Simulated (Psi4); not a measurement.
# M06-L/def2-SVP (core potential) run of ZrCl4 (zirconium tetrachloride)

What is the energy change on altering one bond length of ZrCl4 (zirconium tetrachloride) at M06-L/def2-SVP (core potential)? 

Program for the calculation: Psi4 1.11.

12 further runs of the same task are left out: 11 that didn't finish, 1 set aside as unsound or not needed.

## 1. The system as given

The species is ZrCl4 (5 atoms), meant as a singlet with charge 0. As SMILES, `Cl[Zr](Cl)(Cl)Cl`. The coordinates come from a PBE0-D4/def2-TZVP relaxation.

Bond lengths: Cl1–Zr2 2.316 Å, Zr2–Cl3 2.316 Å, Zr2–Cl4 2.316 Å, Zr2–Cl5 2.316 Å. Angles: Cl1–Zr2–Cl3 109.5°, Cl1–Zr2–Cl4 109.5°, Cl1–Zr2–Cl5 109.5°, Cl3–Zr2–Cl4 109.5°, Cl3–Zr2–Cl5 109.5°, Cl4–Zr2–Cl5 109.5°.

## 2. A single-point energy at M06-L/def2-SVP (core potential)

Input file calc.inp:

```
memory 2.2 GB

molecule {
  0 1
  Cl    -0.109970    -0.230800     2.301810
  Zr     0.000020     0.000000    -0.000020
  Cl     1.545400    -1.499220    -0.853260
  Cl    -2.081750    -0.430080    -0.919260
  Cl     0.646280     2.160110    -0.529270
  symmetry c1
}

set globals {
  puream true
  e_convergence 1e-09
  d_convergence 1e-08
  scf_type pk
  dft_radial_points 99
  dft_spherical_points 590
}

e, wfn = energy("m06-l/def2-SVP", return_wfn=True)
oeprop(wfn, "DIPOLE", "MULLIKEN_CHARGES", "WIBERG_LOWDIN_INDICES")
```

Started as:

```sh
$ psi4 -i calc.inp -o calc.out -n 1
```

calc.out:

```text
[...]
    !!!  WARNING: ECP capability is in beta. Please check occupations closely.  !!!
[...]
  Running in c1 symmetry.
[...]
  Nuclear repulsion =  429.068127939897408
[...]
  Multiplicity = 1
[...]
  Nalpha       = 40
  Nbeta        = 40
[...]
    Number of basis functions: 103
[...]
   @RKS iter   1: -1887.50893902371354   -5.06712e-01   5.05621e-03 DIIS/ADIIS
[...]
   @RKS iter  12: -1887.64244659063775   -5.45697e-12   4.96149e-09 DIIS
[...]
    Orbital Energies [Eh]
    ---------------------
    Doubly Occupied:
       1A   -101.158441     2A   -101.158384     3A   -101.158362
       4A   -101.158327     5A     -9.428983     6A     -9.428937
       7A     -9.428931     8A     -9.428897     9A     -7.136418
      10A     -7.136378    11A     -7.136370    12A     -7.136338
      13A     -7.133767    14A     -7.133763    15A     -7.133720
      16A     -7.133713    17A     -7.133709    18A     -7.133705
      19A     -7.133676    20A     -7.133669    21A     -2.146641
      22A     -1.300195    23A     -1.300193    24A     -1.300192
      25A     -0.799455    26A     -0.790227    27A     -0.790202
      28A     -0.790184    29A     -0.378368    30A     -0.373919
      31A     -0.373905    32A     -0.373897    33A     -0.356757
      34A     -0.356750    35A     -0.337658    36A     -0.337651
[...]
  @RKS Final Energy: -1887.64244659063775
   => Energetics <=
    Nuclear Repulsion Energy =            429.0681279398974084
    One-Electron Energy =               -3475.7161311567133453
    Two-Electron Energy =                1278.1029633934031153
    DFT Exchange-Correlation Energy =    -119.0974067672247827
    Empirical Dispersion Energy =           0.0000000000000000
    VV10 Nonlocal Energy =                  0.0000000000000000
    Total Energy =                      -1887.6424465906377463
[...]
 Multipole Moments:
 ------------------------------------------------------------------------------------
     Multipole            Electronic (a.u.)      Nuclear  (a.u.)        Total (a.u.)
 ------------------------------------------------------------------------------------
 L = 1.  Multiply by 2.5417464519 to convert [e a0] to [Debye]
 Dipole X            :          0.0008920           -0.0010942           -0.0002023
 Dipole Y            :         -0.0001013            0.0000912           -0.0000102
 Dipole Z            :         -0.0014534            0.0009118           -0.0005416
 Magnitude           :                                                    0.0005782
[...]
  Mulliken Charges: (a.u.)
   Center  Symbol    Alpha    Beta     Spin     Total
       1    CL     8.63255  8.63255  0.00000 -0.26510
       2    ZR     5.47005  5.47005  0.00000  1.05990
       3    CL     8.63247  8.63247  0.00000 -0.26493
       4    CL     8.63243  8.63243  0.00000 -0.26486
       5    CL     8.63251  8.63251  0.00000 -0.26501
   Total alpha = 40.00000, Total beta = 40.00000, Total charge = -0.00000
  Wiberg Bond Indices using Orthogonal Lowdin Orbitals:
[...]
```

Run time: 33 s. Hardware: 1 thread of Intel Xeon Platinum 8259CL at 2.50GHz (Skylake/Cascade Lake), shared host; peak memory 1.1 GiB.

## 3. The distorted shape: energy and forces at M06-L/def2-SVP (core potential)

Input file job.py:

```python
import psi4

psi4.set_memory(2200000000)
psi4.set_num_threads(1)
psi4.core.set_output_file('cl4zr.out', False)

molecule = psi4.geometry("""
0 1
Cl
Zr 1 2.315985
Cl 2 2.316005 1 109.47151
Cl 2 2.6634 1 109.4687 3 119.99965
Cl 2 2.315995 1 109.47057 3 -120.00302
units angstrom
symmetry c1
""")

psi4.set_options({
    'basis': 'def2-SVP',
    'puream': True,
    'e_convergence': 1e-09,
    'd_convergence': 1e-08,
    'scf_type': 'pk',
    'dft_radial_points': 99,
    'dft_spherical_points': 590,
})

result, w = psi4.gradient("m06-l", molecule=molecule, return_wfn=True)
psi4.oeprop(w, "DIPOLE", "LOWDIN_CHARGES", "MAYER_INDICES")
print('gradient / Eh bohr^-1')
print(result.np.round(6))
print(f'energy = {w.energy():.10f} Eh')
```

Started as:

```sh
$ python job.py
```

cl4zr.out, cut to the lines that bear on the results:

```text
[...]
    !!!  WARNING: ECP capability is in beta. Please check occupations closely.  !!!
[...]
  Running in c1 symmetry.
[...]
  Nuclear repulsion =  414.386551349843160
[...]
  Multiplicity = 1
[...]
  Nalpha       = 40
  Nbeta        = 40
[...]
    Number of basis functions: 103
[...]
   @RKS iter   1: -1887.49579159678046   -5.24650e-01   4.85511e-03 DIIS/ADIIS
[...]
   @RKS iter  13: -1887.62242476659458   -5.45697e-12   1.89505e-09 DIIS
[...]
  @RKS Final Energy: -1887.62242476659458
   => Energetics <=
    Nuclear Repulsion Energy =            414.3865513498431596
    One-Electron Energy =               -3446.2340386330865840
    Two-Electron Energy =                1263.2494488658217051
    DFT Exchange-Correlation Energy =    -119.0243863491728433
    Empirical Dispersion Energy =           0.0000000000000000
    VV10 Nonlocal Energy =                  0.0000000000000000
    Total Energy =                      -1887.6224247665945768
[...]
  -Total Gradient:
     Atom            X                  Y                   Z
    ------   -----------------  -----------------  -----------------
       1        0.000637348133     0.000433311498     0.002200864440
       2       -0.046777243196    -0.027007275852    -0.019089750510
       3        0.000653195597     0.002056284060    -0.000335267353
       4        0.043246993836     0.024964049147     0.017655541773
       5        0.002252620853    -0.000478008516    -0.000293076760
[...]
 Multipole Moments:
 ------------------------------------------------------------------------------------
     Multipole            Electronic (a.u.)      Nuclear  (a.u.)        Total (a.u.)
 ------------------------------------------------------------------------------------
 L = 1.  Multiply by 2.5417464519 to convert [e a0] to [Debye]
 Dipole X            :         -3.1908009            2.5873306           -0.6034704
 Dipole Y            :         -1.8427226            1.4942699           -0.3484527
 Dipole Z            :         -1.3013352            1.0549216           -0.2464136
 Magnitude           :                                                    0.7391315
[...]
```

The script printed:

```text
gradient / Eh bohr^-1
[[ 0.000637  0.000433  0.002201]
 [-0.046777 -0.027007 -0.01909 ]
 [ 0.000653  0.002056 -0.000335]
 [ 0.043247  0.024964  0.017656]
 [ 0.002253 -0.000478 -0.000293]]
energy = -1887.6224247666 Eh
```

Wall time 45 s (1 thread of Intel Xeon Platinum 8259CL at 2.50GHz (Skylake/Cascade Lake), shared host); peak memory 1.1 GiB.

## 4. What came out

At M06-L/def2-SVP (core potential):

| quantity | value |
| --- | --- |
| first shape: total energy | -1887.64245 Eh |
| first shape: dipole moment | 0.00 D |
| first shape: HOMO energy | -8.74 eV |
| first shape: LUMO energy | -3.32 eV |
| first shape: HOMO–LUMO gap | 5.42 eV |
| distorted shape: total energy | -1887.62242 Eh |
| distorted shape: dipole moment | 1.88 D |
| distorted shape: HOMO energy | -7.82 eV |
| distorted shape: LUMO energy | -3.85 eV |
| distorted shape: HOMO–LUMO gap | 3.97 eV |
| distorted shape: largest force on an atom | 2.946 eV/Å |
| energy change with the Zr2–Cl4 bond stretched from 2.316 to 2.663 Å | 0.545 eV |

What this shows: With the Zr2–Cl4 bond stretched from 2.316 to 2.663 Å the energy rises by 0.54 eV (52.6 kJ/mol). The first shape isn't relaxed at this level, so the change isn't measured from a minimum. Mulliken charges (first shape) run from -0.27 on Cl1 to +1.06 on Zr2; they depend strongly on the basis.
